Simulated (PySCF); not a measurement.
# SnH3OF (SMILES [OH][SnH2][F]): a chain of runs

We compute a geometry optimisation (r2SCAN0-D4/STO-6G), then the energy (CCSD(T)/ccECP-aug-cc-pVDZ), then energy and one-electron properties (r2SCAN0-D4/def2-TZVPD) of SnH3OF. The job is set up through a Python script.

The calculation is run with PySCF 2.14.0.

1 further run of the same task is left out (for a faulty analytic Hessian).

**1. Starting point**

The species is SnH3OF (6 atoms), meant as a singlet with charge 0. SMILES: `[OH][SnH2][F]`. All atoms were displaced at random from a relaxed shape. The run starts from this shape.

Bond lengths: O1–Sn2 2.046 Å, Sn2–F3 1.960 Å, O1–H4 0.895 Å, Sn2–H5 1.714 Å, Sn2–H6 1.687 Å. Angles: O1–Sn2–F3 100.8°, O1–Sn2–H5 108.9°, O1–Sn2–H6 106.6°, F3–Sn2–H5 105.9°, F3–Sn2–H6 106.4°, Sn2–O1–H4 117.3°, H5–Sn2–H6 125.5°.

**2. A structure relaxation at r2SCAN0-D4/STO-6G (run 1)**

Contents of input.py:

```python
from pyscf import gto, dft
from pyscf.geomopt.geometric_solver import kernel as optimise

mol = gto.M(
    atom='''
O     -1.445294    -0.375268    -0.482664
Sn     0.305497     0.295955     0.334809
F      1.371121    -1.349155     0.323187
H     -1.402569    -0.743378    -1.296845
H      1.066483     1.356417    -0.775743
H     -0.018649     0.641428     1.954138
''',
    basis='sto-6g',
    spin=0,
    max_memory=1860,
    cart=True,
    verbose=3,
)

mf = dft.RKS(mol)
mf.xc = 'r2scan0'
mf.disp = 'd4'
converged, mol_eq = optimise(mf, maxsteps=100)
print('converged:', converged)
print(mol_eq.tostring())

mf.reset(mol_eq)
mol = mol_eq
mf.kernel()
e_final = mf.e_tot
print(f'total energy: {e_final:.8f} hartree')
```

Run with:

```
$ OMP_NUM_THREADS=1 python input.py
```

The log of the run:

```text
maxiter                   100
[... 30 lines left out ...]
> Convergence Criteria:
[... 46 lines left out ...]
WARN: 2 small eigenvectors of overlap matrix removed because of linear dependency between AOs.
[... 77 lines left out ...]
WARN: 2 small eigenvectors of overlap matrix removed because of linear dependency between AOs.
[... 77 lines left out ...]
WARN: 2 small eigenvectors of overlap matrix removed because of linear dependency between AOs.
[... 77 lines left out ...]
WARN: 2 small eigenvectors of overlap matrix removed because of linear dependency between AOs.
[... 77 lines left out ...]
WARN: 2 small eigenvectors of overlap matrix removed because of linear dependency between AOs.
[... 67 lines left out ...]
Converged! =D
[... 1 line left out ...]
converged: True
O          -0.97165886       -0.69565191       -0.53174180
Sn          0.73014705       -0.12581072        0.22067390
F           1.79273906       -1.69934444        0.25223841
H          -0.81489071       -0.73857933       -1.52501223
H           1.48626764        0.97726863       -0.70921141
H           0.41470554        0.35341690        1.74105420

WARN: 2 small eigenvectors of overlap matrix removed because of linear dependency between AOs.

converged SCF energy = -6172.7601820278
total energy: -6172.76018203 hartree
```

Run time: 7 min. Hardware: 1 thread of Arm Neoverse V1, shared host; peak memory 0.48 GiB.

The path in brief:

| step | energy from the first frame kept (eV) | largest force (eV/Å) |
| --- | --- | --- |
| 0 | 0.0000 | 9.9523 |
| 1 | -0.8235 | 0.7590 |
| 2 | -0.8711 | 0.3279 |
| 3 | -0.8779 | 0.2162 |
| 4 | -0.8792 | 0.1704 |
| 5 | -0.8775 | 0.1366 |
| 6 | -0.8787 | 0.1882 |
| 7 | -0.8818 | 0.1089 |
| 8 | -0.8829 | 0.0465 |
| 9 | -0.8828 | 0.0273 |
| 10 | -0.8828 | 0.0446 |
| 11 | -0.8828 | 0.0437 |
| 12 | -0.8828 | 0.0285 |
| 13 | -0.8828 | 0.0204 |
| 14 | -0.8828 | 0.0197 |
| 15 | -0.8828 | 0.0198 |

After the run. Bond lengths: O1–Sn2 1.946 Å, Sn2–F3 1.899 Å, O1–H4 1.006 Å, Sn2–H5 1.629 Å, Sn2–H6 1.625 Å. Angles: O1–Sn2–F3 104.7°, O1–Sn2–H5 112.6°, O1–Sn2–H6 106.2°, F3–Sn2–H5 108.1°, F3–Sn2–H6 109.7°, Sn2–O1–H4 104.9°, H5–Sn2–H6 115.1°.

**3. A single-point energy at CCSD(T)/ccECP-aug-cc-pVDZ (core potential) (run 3)**

Contents of run.py:

```python
from pyscf import gto, cc

mol = gto.M(
    atom='''
O       -0.971659      -0.695652      -0.531742
Sn       0.730147      -0.125811       0.220674
F        1.792739      -1.699344       0.252238
H       -0.814891      -0.738579      -1.525012
H        1.486268       0.977269      -0.709211
H        0.414706       0.353417       1.741054
''',
    max_memory=1860,
    ecp='ccecp',
    verbose=4,
    basis='ccecp-aug-cc-pvdz',
)

calc0 = mol.RHF()
calc0.kernel()

mycc = cc.CCSD(calc0)
mycc.kernel()
e_t = mycc.ccsd_t()
e_final = mycc.e_tot + e_t
print('Final energy', e_final)
calc0.analyze()
```

Run with:

```
$ OMP_NUM_THREADS=1 python run.py
```

The log of the run:

```text
PySCF version 2.14.0

[... 99 lines left out ...]
MO #2   energy= -1.31616999701825  occ= 2
[... 12 lines left out ...]
MO #15  energy= 0.0933775553076197 occ= 0
[... 12 lines left out ...]
MO #28  energy= 0.324879666156769  occ= 0
[... 12 lines left out ...]
MO #41  energy= 0.586172579554861  occ= 0
[... 12 lines left out ...]
MO #54  energy= 1.38059024389465   occ= 0
[... 12 lines left out ...]
MO #67  energy= 2.02154887557269   occ= 0
[... 12 lines left out ...]
MO #80  energy= 3.74112403070912   occ= 0
[... 12 lines left out ...]
MO #93  energy= 9.38283346072472   occ= 0
[... 102 lines left out ...]
Dipole moment(X, Y, Z, Debye):  0.40855,  3.01765, -0.72803
```

It took 44 s on 1 thread of Arm Neoverse V1, shared host; peak memory 0.58 GiB.

**4. The charge distribution at r2SCAN0-D4/def2-TZVPD (core potential) (run 4)**

Contents of job.py:

```python
# [OH][SnH2][F]
from pyscf import gto, dft

molecule = gto.M(
    atom='''
O   -0.971659  -0.695652  -0.531742
Sn   0.730147  -0.125811   0.220674
F    1.792739  -1.699344   0.252238
H   -0.814891  -0.738579  -1.525012
H    1.486268   0.977269  -0.709211
H    0.414706   0.353417   1.741054
''',
    charge=0,
    basis='def2-tzvpd',
    ecp={'Sn': 'def2-svp'},
    verbose=4,
    max_memory=1860,
)

myscf = dft.RKS(molecule)
myscf.xc = 'r2scan0'
myscf.disp = 'd4'
myscf.kernel()

etot = myscf.e_tot
print('E = %.10f Eh' % etot)
dip = myscf.dip_moment()
pop, q = myscf.mulliken_pop()
quad = myscf.quad_moment()
```

Run with:

```
$ OMP_NUM_THREADS=1 python job.py
```

The log of the run:

```text
PySCF version 2.14.0

[... 75 lines left out ...]
converged SCF energy = -391.22775101221
[... 1 line left out ...]
Dipole moment(X, Y, Z, Debye):  0.27195,  2.66253, -0.71998
[... 171 lines left out ...]
Traceless quadrupole moment (Debye*A):
```

Run time: 38 s. Hardware: 1 thread of Arm Neoverse V1, shared host; peak memory 1.3 GiB.

Atomic charges (e):

| atom | Mulliken |
| --- | --- |
| O1 | -0.739 |
| Sn2 | +1.060 |
| F3 | -0.568 |
| H4 | +0.326 |
| H5 | -0.037 |
| H6 | -0.042 |

**5. Outcome**

```
                                                               quantity           value
                      run 1, r2SCAN0-D4/STO-6G: total energy at the end  -6172.76018 Eh
                                run 1, r2SCAN0-D4/STO-6G: dipole moment          1.56 D
                                  run 1, r2SCAN0-D4/STO-6G: HOMO energy        -4.38 eV
                                  run 1, r2SCAN0-D4/STO-6G: LUMO energy         5.90 eV
                                run 1, r2SCAN0-D4/STO-6G: HOMO–LUMO gap        10.28 eV
                            run 1, r2SCAN0-D4/STO-6G: dispersion energy    -2.21 kJ/mol
                         run 3, CCSD(T)/ccECP-aug-cc-pVDZ: total energy    -45.39005 Eh
 run 3, CCSD(T)/ccECP-aug-cc-pVDZ: dipole moment (Hartree–Fock density)          3.13 D
  run 3, CCSD(T)/ccECP-aug-cc-pVDZ: HOMO energy (Hartree–Fock orbitals)       -13.15 eV
  run 3, CCSD(T)/ccECP-aug-cc-pVDZ: LUMO energy (Hartree–Fock orbitals)         0.63 eV
run 3, CCSD(T)/ccECP-aug-cc-pVDZ: HOMO–LUMO gap (Hartree–Fock orbitals)        13.78 eV
                   run 3, CCSD(T)/ccECP-aug-cc-pVDZ: correlation energy      -540.1 mEh
                       run 3, CCSD(T)/ccECP-aug-cc-pVDZ: (T) correction      -14.11 mEh
                        run 3, CCSD(T)/ccECP-aug-cc-pVDZ: T1 diagnostic           0.016
                             run 4, r2SCAN0-D4/def2-TZVPD: total energy   -391.22775 Eh
                            run 4, r2SCAN0-D4/def2-TZVPD: dipole moment          2.77 D
                              run 4, r2SCAN0-D4/def2-TZVPD: HOMO energy        -9.40 eV
                              run 4, r2SCAN0-D4/def2-TZVPD: LUMO energy        -0.50 eV
                            run 4, r2SCAN0-D4/def2-TZVPD: HOMO–LUMO gap         8.89 eV
                        run 4, r2SCAN0-D4/def2-TZVPD: dispersion energy    -2.21 kJ/mol
```

What this shows: The optimisation (run 1, r2SCAN0-D4/STO-6G) took 15 steps and changed the energy by -0.883 eV. Mulliken charges (run 1, r2SCAN0-D4/STO-6G) run from -0.44 on O1 to +0.92 on Sn2. Relativity is left out (run 1, r2SCAN0-D4/STO-6G) although the molecule holds a heavy atom. The triples (run 3, CCSD(T)/ccECP-aug-cc-pVDZ) make up 2.6 % of the correlation energy. Mulliken charges (run 4, r2SCAN0-D4/def2-TZVPD) run from -0.74 on O1 to +1.06 on Sn2; in a basis this large or diffuse they mean little.
